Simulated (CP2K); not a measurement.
# PM6 run of CH6NOSi (SMILES CO[SiH2][NH]), part 2 of 2

CP2K 2026.2. Earlier steps stand in the parts before.

## 3. The distorted shape at the same level

calc.inp reads:

```
&GLOBAL
    PROJECT_NAME calc
    RUN_TYPE ENERGY
    PRINT_LEVEL MEDIUM
&END GLOBAL

&FORCE_EVAL
    METHOD QUICKSTEP
    &DFT
        MULTIPLICITY 2
        UKS T
        ! Quickstep
        &QS
            METHOD PM6
            EPS_DEFAULT 1.0E-10
            &SE
                &COULOMB
                    CUTOFF [angstrom] 50
                    RC_RANGE [angstrom] 0
                &END COULOMB
                &EXCHANGE
                    CUTOFF [angstrom] 50
                    RC_RANGE [angstrom] 0
                &END EXCHANGE
            &END SE
        &END QS
        ! no periodic images
        &POISSON
            PERIODIC NONE
            POISSON_SOLVER ANALYTIC
        &END POISSON
        ! self-consistent field
        &SCF
            SCF_GUESS ATOMIC
            EPS_SCF 1.0E-06
            MAX_SCF 50
            &OT
                MINIMIZER DIIS
                PRECONDITIONER FULL_SINGLE_INVERSE
            &END OT
            &OUTER_SCF
                EPS_SCF 1.0E-06
                MAX_SCF 10
            &END OUTER_SCF
        &END SCF
        ! extra output
        &PRINT
            &MOMENTS
                PERIODIC F
                REFERENCE COM
                MAX_MOMENT 1
            &END MOMENTS
            &MO_CUBES
                NLUMO 5
                NHOMO -1
                WRITE_CUBE F
            &END MO_CUBES
            &HIRSHFELD OFF
            &END HIRSHFELD
        &END PRINT
    &END DFT
    ! atoms, cell and kinds
    &SUBSYS
        ! box in angstrom
        &CELL
            ABC 19.3 20.3 18.9
            PERIODIC NONE
        &END CELL
        &COORD
            C     -0.567762     1.441384     0.152683
            O     -0.882062     0.289784    -0.594617
            Si    -0.067962    -1.128716    -0.476917
            N      1.516538    -1.244916    -1.176017
            H      0.302638     1.960584    -0.263817
            H     -1.421862     2.119684     0.117383
            H     -0.359262     1.199784     1.201883
            H     -0.901862    -2.131416    -1.178717
            H      0.179600    -1.534800     1.247500
            H      1.913938    -0.413316    -1.613317
        &END COORD
        &TOPOLOGY
            &CENTER_COORDINATES
            &END CENTER_COORDINATES
        &END TOPOLOGY
    &END SUBSYS
&END FORCE_EVAL
```

On the command line:

```console
$ OMP_NUM_THREADS=1 cp2k.psmp -i calc.inp -o calc.out
```

The program printed:

```text
CP2K| version string:                                       CP2K version 2026.2
 CP2K| Input file name                                                  calc.inp

 GLOBAL| Basis set file name                                           BASIS_SET
 GLOBAL| Potential file name                                           POTENTIAL
 GLOBAL| Coordinate file name                                      __STD_INPUT__
 GLOBAL| Method name                                                        CP2K
 GLOBAL| Project name                                                       calc
 GLOBAL| Run type                                                         ENERGY
 GLOBAL| FFT library                                                       FFTW3
 GLOBAL| Diagonalization library                                       ScaLAPACK
 GLOBAL| Global print level                                               MEDIUM
 GLOBAL| Total number of message passing processes                             1
 GLOBAL| Number of threads for this process                                    1
 GLOBAL| CPU model name                                                  UNKNOWN

 CELL| Volume [angstrom^3]:                                          7404.831000
 CELL| Vector a [angstrom]:      19.300     0.000     0.000   |a| =    19.300000
 CELL| Vector b [angstrom]:       0.000    20.300     0.000   |b| =    20.300000
 CELL| Vector c [angstrom]:       0.000     0.000    18.900   |c| =    18.900000
 CELL| Angle (b,c), alpha [degree]:                                    90.000000
 CELL| Angle (a,c), beta  [degree]:                                    90.000000
 CELL| Angle (a,b), gamma [degree]:                                    90.000000
 CELL| Numerically orthorhombic:                                             YES
 CELL| Periodicity                                                          NONE

 GENERATE|  Preliminary Number of Bonds generated:                             0
 GENERATE|  Achieved consistency in connectivity generation.

                                   2008 - 2015

 SEMIEMPIRICAL|                             Coulomb Integral cutoff/taper values
 SEMIEMPIRICAL| Cutoff [a.u.]                                             94.486
 SEMIEMPIRICAL| Taper  [a.u.]                                             94.486
 SEMIEMPIRICAL| Range  [a.u.]                                              0.000

 SEMIEMPIRICAL|                            Exchange Integral cutoff/taper values
 SEMIEMPIRICAL| Cutoff [a.u.]                                             94.486
 SEMIEMPIRICAL| Taper  [a.u.]                                             94.486
 SEMIEMPIRICAL| Range  [a.u.]                                              0.000

 ATOMIC KIND INFORMATION

  1. Atomic kind: C                                     Number of atoms:       1

     Orbital Basis Set                                             Carbon_STO-6G

       Number of orbital shell sets:                                           2
       Number of orbital shells:                                               2
       Number of primitive Cartesian functions:                               12
       Number of Cartesian basis functions:                                    4
       Number of spherical basis functions:                                    4
       Norm type:                                                              2

     AE Potential information for                                         Carbon
       Gaussian exponent of the core charge distribution:               3.373250
       Electronic configuration (s p d ...):                       2   2   0   0

  2. Atomic kind: O                                     Number of atoms:       1

     Orbital Basis Set                                             Oxygen_STO-6G

       Number of orbital shell sets:                                           2
       Number of orbital shells:                                               2
       Number of primitive Cartesian functions:                               12
       Number of Cartesian basis functions:                                    4
       Number of spherical basis functions:                                    4
       Norm type:                                                              2

     AE Potential information for                                         Oxygen
       Gaussian exponent of the core charge distribution:               3.753049
       Electronic configuration (s p d ...):                       2   4   0   0

  3. Atomic kind: Si                                    Number of atoms:       1

     Orbital Basis Set                                            Silicon_STO-6G

       Number of orbital shell sets:                                           3
       Number of orbital shells:                                               3
       Number of primitive Cartesian functions:                               18
       Number of Cartesian basis functions:                                   10
       Number of spherical basis functions:                                    9
       Norm type:                                                              2

     AE Potential information for                                        Silicon
       Gaussian exponent of the core charge distribution:               1.623245
       Electronic configuration (s p d ...):                       2   2   0   0

  4. Atomic kind: N                                     Number of atoms:       1

     Orbital Basis Set                                           Nitrogen_STO-6G

       Number of orbital shell sets:                                           2
       Number of orbital shells:                                               2
       Number of primitive Cartesian functions:                               12
       Number of Cartesian basis functions:                                    4
       Number of spherical basis functions:                                    4
       Norm type:                                                              2

     AE Potential information for                                       Nitrogen
       Gaussian exponent of the core charge distribution:               3.555556
       Electronic configuration (s p d ...):                       2   3   0   0

  5. Atomic kind: H                                     Number of atoms:       6

     Orbital Basis Set                                           Hydrogen_STO-6G

       Number of orbital shell sets:                                           1
       Number of orbital shells:                                               1
       Number of primitive Cartesian functions:                                6
       Number of Cartesian basis functions:                                    1
       Number of spherical basis functions:                                    1
       Norm type:                                                              2

     AE Potential information for                                       Hydrogen
       Gaussian exponent of the core charge distribution:              12.500000
       Electronic configuration (s p d ...):                       1   0   0   0

 MOLECULE KIND INFORMATION

 All atoms are their own molecule, skipping detailed information

 TOTAL NUMBERS AND MAXIMUM NUMBERS

  Total number of            - Atomic kinds:                                   5
                             - Atoms:                                         10
                             - Shell sets:                                    15
                             - Shells:                                        15
                             - Primitive Cartesian functions:                 90
                             - Cartesian basis functions:                     28
                             - Spherical basis functions:                     27

  Maximum angular momentum of the orbital basis functions:                     2

 MODULE QUICKSTEP: ATOMIC COORDINATES IN ANGSTROM

   Atom Kind Element         X             Y             Z       Z(eff)     Mass
      1    1 C     6      8.836200     11.597250      9.785591   4.0000  12.0107
      2    2 O     8      8.521900     10.445650      9.038291   6.0000  15.9994
      3    3 Si   14      9.336000      9.027150      9.155991   4.0000  28.0855
[... 6 lines of this table left out ...]
     10    5 H     1     11.317900      9.742550      8.019591   1.0000   1.0079

 SCF PARAMETERS         Density guess:                                    ATOMIC
                        --------------------------------------------------------
                        max_scf:                                              50
                        max_scf_history:                                       0
                        max_diis:                                              4
                        --------------------------------------------------------
                        eps_scf:                                        1.00E-06
                        eps_scf_history:                                0.00E+00
                        eps_diis:                                       0.00E+00
                        eps_eigval:                                     1.00E-05
                        --------------------------------------------------------
                        level_shift [a.u.]:                             0.000000
                        --------------------------------------------------------
                        Outer loop SCF in use
                        No variables optimised in outer loop
                        eps_scf                                         1.00E-06
                        max_scf                                               10
                        No outer loop optimization
                        step_size                                       5.00E-01

 PW_GRID| Information for grid number                                          1
 PW_GRID| Cutoff [a.u.]                                                      1.0
 PW_GRID| spherical cutoff:                                                   NO
 PW_GRID|   Bounds   1             -9       8                Points:          18
 PW_GRID|   Bounds   2             -9       8                Points:          18
 PW_GRID|   Bounds   3             -9       8                Points:          18
 PW_GRID| Volume element (a.u.^3)   8.568         Volume (a.u.^3)     49970.2771
 PW_GRID| Grid span                                                    FULLSPACE

 POISSON| Solver                                                        ANALYTIC
 POISSON| Periodicity                                                       NONE

 Extrapolation method: initial_guess

 Spin 1

 Number of electrons:                                                         13
 Number of occupied orbitals:                                                 13
 Number of molecular orbitals:                                                13

 Spin 2

 Number of electrons:                                                         12
 Number of occupied orbitals:                                                 12
 Number of molecular orbitals:                                                12

 Number of orbital functions:                                                 27
 Number of independent orbital functions:                                     27

 SCF WAVEFUNCTION OPTIMIZATION

  ----------------------------------- OT ---------------------------------------
  Minimizer      : DIIS                : direct inversion
                                         in the iterative subspace
                                         using   7 DIIS vectors
                                         safer DIIS on
  Preconditioner : FULL_SINGLE_INVERSE : inversion of
                                         H + eS - 2*(Sc)(c^T*H*c+const)(Sc)^T
  Precond_solver : DEFAULT
  stepsize       :    0.08000000                  energy_gap     :    0.08000000
  eps_taylor     :   0.10000E-15                  max_taylor     :             4
  ----------------------------------- OT ---------------------------------------

  Step     Update method      Time    Convergence         Total energy    Change
  ------------------------------------------------------------------------------
     1 OT DIIS     0.80E-01    0.0     0.13134677       -22.9095395566 -2.29E+01
     2 OT DIIS     0.80E-01    0.0     0.11847780       -23.7783988983 -8.69E-01
     3 OT DIIS     0.80E-01    0.0     0.10841548       -24.6571194630 -8.79E-01
[... 46 lines of this table left out ...]
    50 OT SD       0.80E-01    0.0     0.00031531       -27.4447412272 -6.36E-05

  Leaving inner SCF loop after reaching    50 steps.

  Core-core repulsion energy [eV]:                           1449.32455386256288
  Core Hamiltonian energy [eV]:                             -1208.33745941060852
  Two-electron integral energy [eV]:                        -1975.59296565640807
  Electronic energy [eV]:                                   -2196.13394223881278

  Total energy [eV]:                                         -746.80938837624956

  Atomic reference energy [eV]:                               746.33998822346189
  Heat of formation [kcal/mol]:                               -10.82462553329302

  outer SCF iter =    1 RMS gradient =   0.32E-03 energy =        -27.4447412272

  ----------------------------------- OT ---------------------------------------
  Minimizer      : DIIS                : direct inversion
                                         in the iterative subspace
                                         using   7 DIIS vectors
                                         safer DIIS on
  Preconditioner : FULL_SINGLE_INVERSE : inversion of
                                         H + eS - 2*(Sc)(c^T*H*c+const)(Sc)^T
  Precond_solver : DEFAULT
  stepsize       :    0.08000000                  energy_gap     :    0.08000000
  eps_taylor     :   0.10000E-15                  max_taylor     :             4
  ----------------------------------- OT ---------------------------------------

  Step     Update method      Time    Convergence         Total energy    Change
  ------------------------------------------------------------------------------
     1 OT DIIS     0.80E-01    0.0     0.00097196       -27.4447464178 -5.19E-06
     2 OT DIIS     0.80E-01    0.0     0.00087394       -27.4447948241 -4.84E-05
     3 OT DIIS     0.80E-01    0.0     0.00038322       -27.4449959692 -2.01E-04
[... 34 lines of this table left out ...]
    38 OT DIIS     0.80E-01    0.0     0.00000099       -27.4450639303 -3.06E-10

  *** SCF run converged in    38 steps ***

  Core-core repulsion energy [eV]:                           1449.32455386256288
  Core Hamiltonian energy [eV]:                             -1208.37816401205123
  Two-electron integral energy [eV]:                        -1975.52911884882701
  Electronic energy [eV]:                                   -2196.14272343646508

  Total energy [eV]:                                         -746.81816957390186

  Atomic reference energy [eV]:                               746.33998822346189
  Heat of formation [kcal/mol]:                               -11.02712477781953

  outer SCF iter =    2 RMS gradient =   0.99E-06 energy =        -27.4450639303
  outer SCF loop converged in   2 iterations or   88 steps

 POPULATION ANALYSIS

 # Atom  Element  Kind  Atomic population (alpha,beta)   Net charge  Spin moment
      1     C        1           2.061428     2.060911    -0.122339     0.000518
      2     O        2           3.237259     3.246196    -0.483456    -0.008937
      3     Si       3           1.824819     1.880194     0.294987    -0.055375
[... 6 lines of this table left out ...]
     10     H        5           0.363807     0.408582     0.227611    -0.044775
 # Total charge and spin        13.000000    12.000000    -0.000000

 SE_DIPOLE| Dipole type                                             non-periodic
 SE_DIPOLE| Moment [a.u.]          -0.11933571      -1.24111909      -0.38420695
 SE_DIPOLE| Moment [Debye]         -0.30332109      -3.15460976      -0.97655657
 SE_DIPOLE| Derivative [a.u.]       0.00000000       0.00000000       0.00000000

 *** WARNING in qs_scf_post_se.F:140 :: Printing of MO cube files not ***
 *** implemented for Semi-Empirical method.                           ***

 ENERGY| Total FORCE_EVAL ( QS ) energy [hartree]            -27.445063930255202

 MEMORY| Estimated peak process memory [MiB]                                 140

 -------------------------------------------------------------------------------
 ----                             MULTIGRID INFO                            ----
 -------------------------------------------------------------------------------
 total grid count     :          3660              cutoff [a.u.]            1.00

 -------------------------------------------------------------------------------
 -                                                                             -
 -                                T I M I N G                                  -
 -                                                                             -
 -------------------------------------------------------------------------------
 SUBROUTINE                       CALLS  ASD         SELF TIME        TOTAL TIME
                                MAXIMUM       AVERAGE  MAXIMUM  AVERAGE  MAXIMUM
 CP2K                                 1  1.0    0.002    0.002    0.988    0.988
 qs_energies                          1  2.0    0.000    0.000    0.982    0.982
 scf_env_do_scf                       1  3.0    0.000    0.000    0.978    0.978
 scf_env_do_scf_inner_loop           88  4.0    0.004    0.004    0.960    0.960
 qs_scf_new_mos                      88  5.0    0.000    0.000    0.872    0.872
 qs_scf_loop_do_ot                   88  6.0    0.000    0.000    0.872    0.872
 ot_scf_mini                         88  7.0    0.001    0.001    0.830    0.830
 dbcsr_multiply_generic            3659 10.2    0.048    0.048    0.742    0.742
 ot_mini                             88  8.0    0.000    0.000    0.576    0.576
 qs_ot_get_derivative               176  9.0    0.001    0.001    0.480    0.480
 make_m2s                          7318 11.2    0.023    0.023    0.318    0.318
 qs_ot_get_derivative_diag           98 10.0    0.001    0.001    0.206    0.206
 multiply_cannon                   3659 11.2    0.123    0.123    0.201    0.201
 qs_ot_get_p                        180  8.0    0.000    0.000    0.180    0.180
 make_images                       7318 12.2    0.061    0.061    0.171    0.171
 -------------------------------------------------------------------------------

 -------------------------------------------------------------------------------
```

Wall time 1.2 s (1 thread of Arm Neoverse V2, shared host).

## 4. Summary of results

The summary covers parts 1 to 2.

Level: PM6.

| quantity | value |
| --- | --- |
| first shape: total energy | -27.47189 Eh |
| first shape: dipole moment | 3.41 D |
| first shape: heat of formation | -27.9 kcal/mol |
| distorted shape: total energy | -27.44506 Eh |
| distorted shape: dipole moment | 3.32 D |
| distorted shape: heat of formation | -11.0 kcal/mol |
| energy change with the Si3–H9 bond stretched from 1.491 to 1.789 Å | 0.730 eV |

With the Si3–H9 bond stretched from 1.491 to 1.789 Å the energy rises by 0.73 eV (70.4 kJ/mol). The first shape isn't relaxed at this level, so the change isn't measured from a minimum.
